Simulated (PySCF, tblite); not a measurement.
# C5H11AlF3P: geometry, infrared bands and NMR shifts

Aim: predict the infrared bands and NMR shifts of C5H11AlF3P (`C=C(C)[P@@+](C)([AlH3-])C(F)(F)F`).

Programs: tblite 0.8.0 and PySCF 2.14.0, with density-fitted response routines of our own. Each step states its level of theory. These are calculated values for one molecule in the gas phase, unless marked as measured. Atoms count from 0, in the outputs and in this text.

**1. The starting structure**

21 atoms, charge 0, multiplicity 1; geometry from: force field or distance geometry start.

Bonds of the start (Å): C0–C1 1.35, C1–C2 1.46, C1–P3 1.78, P3–C4 1.84, P3–Al5 2.26, P3–C6 1.81, C6–F7 1.37, C6–F8 1.39, C6–F9 1.37, C0–H10 1.07, C0–H11 1.09, C2–H12 1.12, C2–H13 1.10, C2–H14 1.10, C4–H15 1.10, C4–H16 1.11, C4–H17 1.12, Al5–H18 1.59, Al5–H19 1.60, Al5–H20 1.61.

**2. Relaxing the molecule with GFN2-xTB**

Job settings and geometry (Å):

```
{"job": {"kind": "relax", "xc": "GFN2-xTB", "basis": "xTB"}, "charge": 0, "multiplicity": 1}
C      2.013200    -1.015000     0.109700
C      1.235300     0.077000    -0.020100
C      1.910400     1.368100    -0.141200
P     -0.527100    -0.176400    -0.003400
C     -0.924600    -0.859500     1.653500
Al    -1.755700     1.688800    -0.324300
C     -0.916100    -1.435100    -1.248100
F     -2.241100    -1.342100    -1.580400
F     -0.564600    -2.668300    -0.723800
F     -0.140200    -1.194400    -2.349800
H      3.074100    -0.870400     0.100800
H      1.582600    -2.009800     0.215600
H      2.724500     1.384400     0.631200
H      1.264400     2.248100     0.014600
H      2.383100     1.493000    -1.130400
H     -1.930300    -1.307300     1.689900
H     -0.166900    -1.631300     1.911400
H     -0.845000    -0.058700     2.425300
H     -2.408700     2.163800     1.044100
H     -2.952900     1.319900    -1.320600
H     -0.823500     2.842000    -0.954400
```

Run with:

```bash
$ OMP_NUM_THREADS=1 python probes_run.py task.json out
```

One launch serves the whole session: the jobs run in the order shown.

The program printed:

```text
step      E/eV     max force
  0    -926.36077    4.119
  1    -926.81477    2.987
  2    -927.21341    1.741
  3    -927.38872    0.821
  4    -927.47299    0.437
  5    -927.49584    0.343
  6    -927.52205    0.300
  7    -927.53599    0.315
  8    -927.54789    0.238
  9    -927.55705    0.268
 10    -927.56845    0.316
 11    -927.58254    0.398
 12    -927.59735    0.355
 13    -927.60730    0.192
 14    -927.61254    0.133
 15    -927.61585    0.155
 16    -927.61857    0.147
 17    -927.62083    0.093
 18    -927.62249    0.092
 19    -927.62396    0.112
 20    -927.62564    0.132
 21    -927.62722    0.102
 22    -927.62826    0.054
 23    -927.62893    0.061
 24    -927.62969    0.093
 25    -927.63083    0.114
 26    -927.63233    0.096
 27    -927.63387    0.076
 28    -927.63527    0.084
 29    -927.63671    0.130
 30    -927.63849    0.149
 31    -927.64037    0.109
 32    -927.64181    0.073
 33    -927.64288    0.066
 34    -927.64397    0.107
 35    -927.64526    0.110
 36    -927.64658    0.092
 37    -927.64772    0.088
 38    -927.64884    0.107
 39    -927.65041    0.161
 40    -927.65301    0.190
 41    -927.65696    0.240
 42    -927.66134    0.212
 43    -927.66470    0.116
 44    -927.66742    0.156
 45    -927.66991    0.139
 46    -927.67238    0.169
 47    -927.67204    0.219
 48    -927.67702    0.129
 49    -927.67935    0.100
 50    -927.68276    0.097
 51    -927.68494    0.134
 52    -927.68735    0.123
 53    -927.68918    0.087
 54    -927.69054    0.090
 55    -927.69180    0.085
 56    -927.69287    0.075
 57    -927.69393    0.070
 58    -927.69508    0.092
 59    -927.69678    0.114
 60    -927.69824    0.094
 61    -927.69945    0.060
 62    -927.70057    0.063
 63    -927.70194    0.093
 64    -927.70328    0.099
 65    -927.70429    0.105
 66    -927.70529    0.085
 67    -927.70636    0.080
 68    -927.70850    0.099
 69    -927.70971    0.095
 70    -927.71122    0.092
 71    -927.71247    0.101
 72    -927.71423    0.086
 73    -927.71630    0.103
 74    -927.71813    0.101
 75    -927.71943    0.077
 76    -927.72049    0.056
 77    -927.72142    0.045
 78    -927.72193    0.044
 79    -927.72296    0.069
 80    -927.72412    0.073
 81    -927.72580    0.072
 82    -927.72738    0.071
 83    -927.72863    0.075
 84    -927.72965    0.083
 85    -927.73078    0.082
 86    -927.73201    0.073
 87    -927.73336    0.069
 88    -927.73477    0.083
 89    -927.73606    0.077
 90    -927.73724    0.060
 91    -927.73818    0.069
 92    -927.73899    0.059
 93    -927.73952    0.055
 94    -927.74008    0.044
 95    -927.74050    0.047
 96    -927.74090    0.040
 97    -927.74127    0.041
 98    -927.74167    0.036
 99    -927.74209    0.045
100    -927.74250    0.042
101    -927.74282    0.036
102    -927.74309    0.039
103    -927.74336    0.038
104    -927.74371    0.048
105    -927.74418    0.059
106    -927.74473    0.081
107    -927.74527    0.085
108    -927.74573    0.070
109    -927.74614    0.051
110    -927.74654    0.044
111    -927.74697    0.047
112    -927.74742    0.051
113    -927.74789    0.046
114    -927.74845    0.052
115    -927.74914    0.055
116    -927.74982    0.059
117    -927.75034    0.050
118    -927.75073    0.039
119    -927.75098    0.044
120    -927.75118    0.056
121    -927.75139    0.034
122    -927.75170    0.026
123    -927.75199    0.039
124    -927.75260    0.053
125    -927.75342    0.078
126    -927.75443    0.097
127    -927.75582    0.095
128    -927.75752    0.090
129    -927.75907    0.093
130    -927.75738    0.230
131    -927.76093    0.076
132    -927.76153    0.068
133    -927.76327    0.066
134    -927.76385    0.059
135    -927.76479    0.061
136    -927.76521    0.034
137    -927.76561    0.038
138    -927.76595    0.037
139    -927.76632    0.047
140    -927.76667    0.046
141    -927.76707    0.041
142    -927.76757    0.054
143    -927.76820    0.054
144    -927.76895    0.068
145    -927.76975    0.068
146    -927.77045    0.054
147    -927.77072    0.082
148    -927.77128    0.052
149    -927.77160    0.046
150    -927.77237    0.046
151    -927.77280    0.051
152    -927.77358    0.046
153    -927.77409    0.041
154    -927.77448    0.040
155    -927.77479    0.040
156    -927.77514    0.041
157    -927.77549    0.043
158    -927.77583    0.042
159    -927.77618    0.042
160    -927.77663    0.048
161    -927.77736    0.051
162    -927.77845    0.068
163    -927.77969    0.076
164    -927.78109    0.066
165    -927.78231    0.103
166    -927.78313    0.056
167    -927.78372    0.067
168    -927.78435    0.073
169    -927.78519    0.065
170    -927.78599    0.069
171    -927.78686    0.076
172    -927.78763    0.068
173    -927.78835    0.050
174    -927.78898    0.046
175    -927.78948    0.056
176    -927.78996    0.048
177    -927.79041    0.042
178    -927.79079    0.040
179    -927.79106    0.029
180    -927.79124    0.024
181    -927.79135    0.022
182    -927.79144    0.024
183    -927.79155    0.025
184    -927.79173    0.031
185    -927.79199    0.033
186    -927.79232    0.039
187    -927.79263    0.038
188    -927.79289    0.037
189    -927.79315    0.040
190    -927.79347    0.037
191    -927.79386    0.043
192    -927.79424    0.049
193    -927.79455    0.041
194    -927.79482    0.043
195    -927.79508    0.032
196    -927.79536    0.035
197    -927.79563    0.037
198    -927.79591    0.043
199    -927.79624    0.043
200    -927.79655    0.046
201    -927.79657    0.109
202    -927.79728    0.035
203    -927.79771    0.034
204    -927.79878    0.053
205    -927.79929    0.060
206    -927.79993    0.063
207    -927.80074    0.052
208    -927.80158    0.050
209    -927.80237    0.094
210    -927.80300    0.071
211    -927.80360    0.095
212    -927.80414    0.093
213    -927.80484    0.096
214    -927.80559    0.085
215    -927.80599    0.044
216    -927.80633    0.038
217    -927.80681    0.039
218    -927.80708    0.033
219    -927.80737    0.032
220    -927.80757    0.029
221    -927.80777    0.056
222    -927.80794    0.034
223    -927.80817    0.032
224    -927.80833    0.035
225    -927.80855    0.037
226    -927.80873    0.036
227    -927.80889    0.023
228    -927.80903    0.023
229    -927.80914    0.019
230    -927.80923    0.023
231    -927.80932    0.024
232    -927.80941    0.020
233    -927.80947    0.025
234    -927.80953    0.024
235    -927.80963    0.027
236    -927.80981    0.035
237    -927.81006    0.041
238    -927.81031    0.033
239    -927.81051    0.027
240    -927.81067    0.027
241    -927.81081    0.032
242    -927.81094    0.036
243    -927.81104    0.034
244    -927.81114    0.024
245    -927.81124    0.022
246    -927.81134    0.020
247    -927.81141    0.016
248    -927.81147    0.016
249    -927.81152    0.015
250    -927.81157    0.014
251    -927.81161    0.012
252    -927.81164    0.010
253    -927.81167    0.011
254    -927.81170    0.013
255    -927.81174    0.015
256    -927.81180    0.016
257    -927.81188    0.015
258    -927.81197    0.018
259    -927.81207    0.020
260    -927.81218    0.022
261    -927.81228    0.020
262    -927.81238    0.020
263    -927.81246    0.017
264    -927.81253    0.014
265    -927.81257    0.015
266    -927.81260    0.014
267    -927.81263    0.015
268    -927.81267    0.015
269    -927.81270    0.016
270    -927.81274    0.014
271    -927.81277    0.011
272    -927.81280    0.012
273    -927.81283    0.012
274    -927.81285    0.007
```

Relaxation path: (not every step is listed)

| step | energy from step 0 (eV) | largest force (eV/Å) |
| --- | --- | --- |
| 0 | 0.0000 | 4.1195 |
| 1 | -0.4540 | 2.9870 |
| 2 | -0.8526 | 1.7410 |
| 3 | -1.0280 | 0.8205 |
| 4 | -1.1122 | 0.4365 |
| 5 | -1.1351 | 0.3429 |
| 6 | -1.1613 | 0.2999 |
| 7 | -1.1752 | 0.3146 |
| 8 | -1.1871 | 0.2381 |
| 34 | -1.2832 | 0.1073 |
| 60 | -1.3375 | 0.0940 |
| 86 | -1.3712 | 0.0735 |
| 112 | -1.3867 | 0.0505 |
| 138 | -1.4052 | 0.0371 |
| 164 | -1.4203 | 0.0664 |
| 190 | -1.4327 | 0.0373 |
| 216 | -1.4456 | 0.0377 |
| 242 | -1.4502 | 0.0361 |
| 268 | -1.4519 | 0.0150 |
| 269 | -1.4519 | 0.0156 |
| 270 | -1.4520 | 0.0144 |
| 271 | -1.4520 | 0.0112 |
| 272 | -1.4520 | 0.0119 |
| 273 | -1.4521 | 0.0121 |
| 274 | -1.4521 | 0.0073 |

Close pairs (by a distance rule), those that changed most:

| bond | before (Å) | after (Å) | change (Å) |
| --- | --- | --- | --- |
| P3–Al5 | 2.256 | 2.486 | +0.229 |
| P3–C6 | 1.812 | 1.891 | +0.078 |
| Al5–H20 | 1.611 | 1.560 | -0.051 |
| C6–F8 | 1.385 | 1.342 | -0.044 |
| C1–P3 | 1.781 | 1.822 | +0.041 |
| C2–H12 | 1.122 | 1.087 | -0.035 |
| Al5–H19 | 1.601 | 1.566 | -0.035 |
| C1–C2 | 1.462 | 1.496 | +0.034 |

The next job starts from the end point, and lists it.

**3. Vibrational analysis with GFN2-xTB**

Job settings and geometry (Å):

```
{"job": {"kind": "ir", "xc": "GFN2-xTB", "basis": "xTB"}, "charge": 0, "multiplicity": 1}
C      1.826095    -0.599958     1.053449
C      1.148146     0.062123     0.127266
C      1.723686     1.124547    -0.754843
P     -0.642409    -0.116269    -0.157720
C     -1.301088    -1.157632     1.184439
Al    -1.477541     2.189846     0.246604
C     -0.560820    -1.456380    -1.488744
F     -1.789754    -1.883695    -1.801960
F      0.136489    -2.534023    -1.097843
F      0.009038    -1.010653    -2.611826
H      2.878833    -0.420830     1.202370
H      1.377350    -1.336004     1.697483
H      2.778144     1.286831    -0.545153
H      1.169625     2.055234    -0.586266
H      1.606496     0.857523    -1.806057
H     -2.337501    -1.404936     0.947276
H     -0.727407    -2.074176     1.320476
H     -1.286351    -0.556755     2.094043
H     -0.457441     2.243650     1.455232
H     -2.952864     1.792141     0.588140
H     -1.129646     2.956359    -1.066836
```

The program printed:

```text
mode    cm-1     km/mol
  1      31.0      1.29
  2      44.9      2.25
  3      55.5      0.18
  4      76.4      0.69
  5     107.1      1.55
  6     146.4      0.62
  7     159.4      1.70
  8     160.5      0.66
  9     189.7      0.14
 10     208.3      3.76
 11     220.6      1.45
 12     253.0      0.32
 13     259.6      0.93
 14     325.2      6.93
 15     361.9      3.05
 16     382.1      0.83
 17     389.4     13.49
 18     395.8      2.19
 19     453.7     17.66
 20     470.7      4.60
 21     494.7     46.10
 22     647.6      1.10
 23     662.1     21.53
 24     678.3      4.65
 25     732.7    706.90
 26     760.3    375.29
 27     761.0    116.98
 28     776.6    167.45
 29     864.8     35.66
 30     872.5     20.85
 31     898.6     34.37
 32     937.6      4.19
 33    1002.9      4.54
 34    1032.4     11.30
 35    1046.1    209.34
 36    1066.2    211.95
 37    1086.4    196.19
 38    1181.2     10.78
 39    1302.8      9.48
 40    1382.8     11.09
 41    1394.3     11.68
 42    1414.6      6.97
 43    1418.0      7.71
 44    1439.5      7.92
 45    1456.2      9.57
 46    1620.9    235.44
 47    1683.5      4.21
 48    1691.1    197.33
 49    1715.4    362.42
 50    2926.5     11.32
 51    2981.9      1.82
 52    2986.0      1.45
 53    2997.0      3.50
 54    2998.4      3.78
 55    3041.2     16.59
 56    3096.3      9.35
 57    3128.3     14.65
```

The strongest bands and the atoms that carry them (share of the mass-weighted mode):

| cm⁻¹ | km/mol | atoms |
| --- | --- | --- |
| 733 | 706.9 | H18 39 %, H20 27 %, H19 22 % |
| 760 | 375.3 | H20 57 %, H19 30 % |
| 1046 | 209.3 | C6 70 %, F8 22 % |
| 1066 | 211.9 | C6 69 %, F7 19 % |
| 1086 | 196.2 | C6 68 %, F9 20 % |
| 1621 | 235.4 | H18 96 % |
| 1691 | 197.3 | H19 85 %, H20 12 % |
| 1715 | 362.4 | H20 84 %, H19 11 % |

**4. NMR shieldings: PBE0/pcSseg-1**

Settings changed since step 3:

```diff
@@ -1,2 +1,2 @@
-{"job": {"kind": "ir", "xc": "GFN2-xTB", "basis": "xTB"}, "charge": 0, "multiplicity": 1}
+{"job": {"kind": "nmr", "xc": "PBE0", "basis": "pcSseg-1"}, "charge": 0, "multiplicity": 1}
 C      1.826095    -0.599958     1.053449
```

Method: GIAO PBE0/pcSseg-1 NMR shielding, non-relativistic, gas phase.

The program printed:

```text
coarse grid: 18760 points
cycle   1  E = -1079.3432447276  dE =  1.165e+00  |g| = 9.454e-01  |ddm| = 4.062e+00
cycle   2  E = -1079.1430001822  dE =  2.002e-01  |g| = 1.473e+00  |ddm| = 1.482e+00
cycle   3  E = -1079.5126708613  dE = -3.697e-01  |g| = 8.148e-02  |ddm| = 9.426e-01
cycle   4  E = -1079.5134065606  dE = -7.357e-04  |g| = 6.250e-02  |ddm| = 1.362e-01
cycle   5  E = -1079.5143260896  dE = -9.195e-04  |g| = 1.830e-02  |ddm| = 6.460e-02
cycle   6  E = -1079.5144018616  dE = -7.577e-05  |g| = 4.256e-03  |ddm| = 1.672e-02
cycle   7  E = -1079.5144064349  dE = -4.573e-06  |g| = 6.579e-04  |ddm| = 4.717e-03
final grid: 173760 points
cycle   8  E = -1079.5933096403  dE = -5.786e-05  |g| = 9.618e-03  |ddm| = 3.861e-02
cycle   9  E = -1079.5933017910  dE =  7.849e-06  |g| = 1.164e-02  |ddm| = 1.604e-02
cycle  10  E = -1079.5933310935  dE = -2.930e-05  |g| = 8.843e-04  |ddm| = 8.882e-03
cycle  11  E = -1079.5933312129  dE = -1.194e-07  |g| = 3.072e-04  |ddm| = 8.378e-04
cycle  12  E = -1079.5933312279  dE = -1.495e-08  |g| = 9.039e-05  |ddm| = 2.964e-04
cycle  13  E = -1079.5933312297  dE = -1.842e-09  |g| = 3.596e-05  |ddm| = 1.398e-04
cycle  14  E = -1079.5933312300  dE = -3.140e-10  |g| = 9.104e-06  |ddm| = 3.730e-05
converged SCF energy = -1079.5933312300

GIAO shielding tensors (ppm)
atom      isotropic    diamagn.    paramagn.     s11        s22        s33       span
  0 C       56.072     253.403    -197.332    -54.970     63.772    159.414    214.384
  1 C       41.308     270.154    -228.846    -70.981     32.643    162.262    233.243
  2 C      158.482     247.500     -89.018    144.731    149.074    181.641     36.910
  3 P      338.280     971.532    -633.252    269.199    333.559    412.083    142.884
  4 C      180.034     256.127     -76.093    170.003    181.827    188.272     18.269
  5 Al     428.203     795.531    -367.328    424.669    428.294    431.647      6.977
  6 C       48.230     251.536    -203.307     41.435     47.293     55.961     14.526
  7 F      243.666     473.284    -229.618    160.526    243.544    326.929    166.403
  8 F      243.699     475.507    -231.809    167.278    238.066    325.751    158.473
  9 F      243.715     475.667    -231.952    161.924    243.543    325.677    163.753
 10 H       25.517      31.249      -5.732     22.684     24.298     29.569      6.885
 11 H       25.945      33.647      -7.703     22.389     23.963     31.482      9.093
 12 H       29.482      30.059      -0.577     25.261     27.338     35.847     10.585
 13 H       28.561      30.350      -1.789     22.902     29.318     33.464     10.562
 14 H       29.307      30.320      -1.013     24.563     29.767     33.590      9.027
 15 H       29.857      30.628      -0.771     25.470     27.137     36.964     11.493
 16 H       29.761      32.649      -2.888     25.242     27.987     36.056     10.814
 17 H       30.194      32.077      -1.884     25.425     27.560     37.596     12.171
 18 H       27.727      30.240      -2.513     24.293     27.840     31.047      6.754
 19 H       27.680      29.345      -1.665     24.059     26.832     32.148      8.089
 20 H       27.477      29.121      -1.644     24.207     26.640     31.585      7.377
```

Wall time 93 s (1 thread of Arm Neoverse N1, shared host); peak memory 1.1 GiB.

Shifts follow as δ = σ(reference) − σ, with reference shieldings (ppm) from runs at the same level and on the same kind of geometry: ¹H TMS 31.72, ¹³C TMS 186.9, ¹⁹F CFCl3 170.9, ³¹P H3PO4 318.4, ²⁷Al AlH4- 490.0. The references are single molecules in the gas phase. Shifts against hydride references such as AlH4− lie on their own scale. Atoms listed in one row are averaged.

| atoms | environment | σ (ppm) | δ (ppm) |
| --- | --- | --- | --- |
| C1 | fully substituted alkene carbon | 41.3 | 145.6 |
| C6 | CF3 carbon | 48.2 | 138.7 |
| C0 | terminal =CH2 carbon | 56.1 | 130.9 |
| C2 | allylic methyl carbon | 158.5 | 28.4 |
| C4 | methyl carbon bonded to P | 180.0 | 6.9 |
| H10 | hydrogen on a terminal =CH2 carbon | 25.52 | 6.20 |
| H11 | hydrogen on a terminal =CH2 carbon | 25.94 | 5.77 |
| H18, H19, H20 | hydrogen on an aluminium bonded to P | 27.63 | 4.09 |
| H12, H13, H14 | hydrogen on an allylic methyl carbon | 29.12 | 2.60 |
| H15, H16, H17 | hydrogen on a methyl carbon bonded to P | 29.94 | 1.78 |
| P3 | phosphorus bonded to 3 C, Al | 338.3 | -19.9 |
| Al5 | aluminium bonded to P, 3 H | 428.2 | 61.8 |
| F7, F8, F9 | fluorine of a CF3 group | 243.7 | -72.7 |

Charges from the same density, by scheme (e):

| atoms | Mulliken | IAO | Hirshfeld | ESP fit |
| --- | --- | --- | --- | --- |
| C0 | -0.01 | -0.29 | -0.08 | -0.50 |
| C1 | -0.61 | -0.17 | -0.04 | 0.29 |
| C2 | -0.14 | -0.42 | -0.12 | -0.59 |
| P3 | 0.18 | 0.69 | 0.26 | -0.02 |
| C4 | -0.46 | -0.62 | -0.15 | -0.65 |
| Al5 | 0.62 | 0.29 | 0.27 | 0.68 |
| C6 | 0.69 | 0.64 | 0.22 | 0.52 |
| F7, F8, F9 | -0.26 | -0.27 | -0.08 | -0.17 |

Mayer bond orders: C0–C1 1.96, C1–C2 1.04, C1–P3 0.91, P3–C4 1.04, P3–Al5 0.34, P3–C6 0.85, C6–F7 0.99, C6–F8 0.98, C6–F9 0.99.

**5. Results**

| quantity | value |
| --- | --- |
| strongest single infrared mode (GFN2-xTB) | 733 cm⁻¹, 707 km/mol |
| zero-point energy (GFN2-xTB) | 87.0 kcal/mol |
| ¹³C shifts against TMS (PBE0/pcSseg-1) | 145.6, 138.7, 130.9, 28.4, 6.9 ppm |
| ¹H shifts against TMS (PBE0/pcSseg-1) | 6.20, 5.77, 4.09, 2.60, 1.78 ppm |
| ³¹P shifts against H3PO4 (PBE0/pcSseg-1) | -19.9 ppm |
| ²⁷Al shifts against AlH4- (PBE0/pcSseg-1) | 61.8 ppm |
| ¹⁹F shifts against CFCl3 (PBE0/pcSseg-1) | -72.7 ppm |

What this shows: The optimisation took 274 steps and gained 1.452 eV; among the bonded pairs, P3–Al5 changed most, from 2.256 to 2.486 Å. All 57 modes are real, so the xTB geometry is a minimum. The strongest single mode, at 733 cm⁻¹, is spread over several atoms, H18, H20, H19 among them. GFN2-xTB is a fitted tight-binding method: band positions and strengths are rough. Its intensities can rank the bands wrongly. The most deshielded carbon is C1 (fully substituted alkene carbon), at 145.6 ppm: the olefinic region. At PBE0/pcSseg-1: The widest tensor belongs to C1: span 233 ppm, with a paramagnetic part of -229 ppm.
